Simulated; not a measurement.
# LiCuS2 (NaFeO2 type): one cell under locks on the spin

Task: run LiCuS2 (NaFeO2 type) at one cell with the spin set up in several ways. Cell and atoms stay fixed. The start comes from a prototype table, not from a measured structure.

Computed with an electronic-structure code (DFT LDA+U (U = 5 eV, J = 0.5 eV on Cu d), plane waves, PAW, unless a step's input says otherwise).

### 1 The system as given

It takes space group R-3m (No. 166, trigonal). The conventional cell has a = 3.474 Å, b = 3.474 Å, c = 18.915 Å, α = 90.00°, β = 90.00°, γ = 120.00°. Li (site symmetry -3m) is surrounded by 6 S at 2.76 Å. Cu (site symmetry -3m) has 6 S at 2.37 Å in its first shell of neighbours. S (site symmetry 3m) has 3 Cu at 2.37 Å and 3 Li at 2.76 Å in its first shell of neighbours.

Coordinates:

```
Li Cu S
1.0
     1.73677    1.00272    6.30512
    -1.73677    1.00272    6.30512
     0.00000   -2.00544    6.30512
Li Cu S
1 1 2
Direct
  0.50000 0.50000 0.50000
  0.00000 0.00000 0.00000
  0.26670 0.26670 0.26670
  0.73330 0.73330 0.73330
```

The runs: ferromagnetic start, free, symmetry kept, no search; ferromagnetic start, free, natural orbitals of the symmetric run filled by rank; total moment locked, 1.00 μB per cell; total moment locked, 0.50 μB per cell; ferromagnetic start, free, default search.

### 2 Ferromagnetic start, free, symmetry kept, no search

Contents of input.yaml:

```yaml
crystal:
  lattice:
    - [1.73676597, 1.0027223, 6.30512322]
    - [-1.73676597, 1.0027223, 6.30512322]
    - [0.0, -2.0054446, 6.30512322]
  atoms:
    - { symbol: Li, position: [0.5, 0.5, 0.5] }
    - { symbol: Cu, position: [0.0, 0.0, 0.0], spin: 2.0 }
    - { symbol: S, position: [0.2667, 0.2667, 0.2667] }
    - { symbol: S, position: [0.7333, 0.7333, 0.7333] }
basis:
  ecutwfc: 420
  ecutrho_ratio: 4
kpoints:
  mp_grid: { grid: [6, 6, 6] }
hamiltonian:
  xc: lda
  hubbard: { sites: [{ site: 1, l: d, u: 5.0, j: 0.5 }] }
scf:
  occupations: { method: gaussian, width: 0.05 }
  lower_state_search: "off"
  max_iter: 150
output:
  forces: true
  stress: true
  eigenvalues: true
  populations: true
  hubbard: { sites: [{ site: 1, l: d }] }
magnetization:
  spin_polarized: true
```

On the command line:

```sh
$ dft run input.yaml --threads 2 --pin off --max-ram 3072MiB --backend cpu --events-out ev --progress --plain --runs-dir out
```

What it wrote (excerpt; [...] marks lines left out):

```text
Warning: RAYON_NUM_THREADS=2 ignored (pool sized by the plan → 2); use --threads N
[...]
Li: projections on atomic orbitals take those of the free atom 1s2 2s1, of charge +0.00 (hamiltonian.pseudopotentials.projection_atoms); the dataset's partial waves leave at most 8.9e-11 of an orbital's norm unspanned inside its sphere
Cu: projections on atomic orbitals take those of the free atom [Ne] 3s2 3p6 3d10 4s1, of charge +0.00 (hamiltonian.pseudopotentials.projection_atoms); the dataset's partial waves leave at most 2.0e-6 of an orbital's norm unspanned inside its sphere
S: projections on atomic orbitals take those of the free atom [Ne] 3s2 3p4, of charge +0.00 (hamiltonian.pseudopotentials.projection_atoms); the dataset's partial waves leave at most 1.6e-7 of an orbital's norm unspanned inside its sphere
[...]
Pseudopotentials: kind: paw
[...]
WARN: the starting moments were not kept: the SCF closed with an absolute magnetisation of 4.5e-5 μB, where they sum to 2 μB in size (1 site). That is at most 0.1 of that sum. Measured as dr2_m measures the in/out step, that magnetisation stands 3.5e-10 eV from none, at or under the [...]
        0.000000      -0.000000      -6.183561
  P = ⅓ Tr σ = -5.3276 GPa (-53.276 kbar)
--- Band table (eV; the first three rows and the last of 64) ---
[... band rows left out ...]
[...]
Occupation matrices written to <dir>
--- Löwdin populations: 4 sites ---
  site symbol       q [e]    m [muB]
     0     Li      2.4013    -0.0000
     1     Cu     18.2707     0.0000
     2      S      6.5369     0.0000
     3      S      6.5369     0.0000
  spilling = 0.007476 (of n_electrons = 34.000000)
--- Occupation matrices: 1 shell (run DFT+U table (all-electron-ortho-atomic); ε = 1.51e-4) ---
  Cu1 d_3D: site group D3d (-3m)
  Cu1 d_3D up     Tr n = 4.8179  λ = 0.917 0.917 0.994 0.994 0.994  [2× xz 0.33 (Eg 1.00) Eg(1.00) | 3× z2 0.33 (T2g 1.00) Eg(0.67)]
  Cu1 d_3D dn     Tr n = 4.8179  λ = 0.917 0.917 0.994 0.994 0.994  [2× xz 0.33 (Eg 1.00) Eg(1.00) | 3× z2 0.33 (T2g 1.00) Eg(0.67)]
  Tr n, λ and their labels are of the run-group-symmetrised matrices; stabiliser: 24 of 24 elements of G0×{1,Θ} (closed), max defect 5.6e-6 at τ = 3.2e-5
```

Wall time 2.3 s (2 threads of AMD EPYC 9R45 (Zen 5), shared host); peak memory 0.49 GiB.

Result: no gap, pressure -5.3 GPa, no moment over 0.05 μB in any sphere, largest force component 0.39 eV/Å, 12 symmetry operations imposed.

The shells' filling, with natural orbitals sorted by occupation:

```tsv
shell	channel	electrons	over 0.8	0.2 to 0.8	under 0.2
Cu 3d (atom 2)	up	4.82	5	0	0
Cu 3d (atom 2)	down	4.82	5	0	0
```

(Continued in part 2 of 3.)
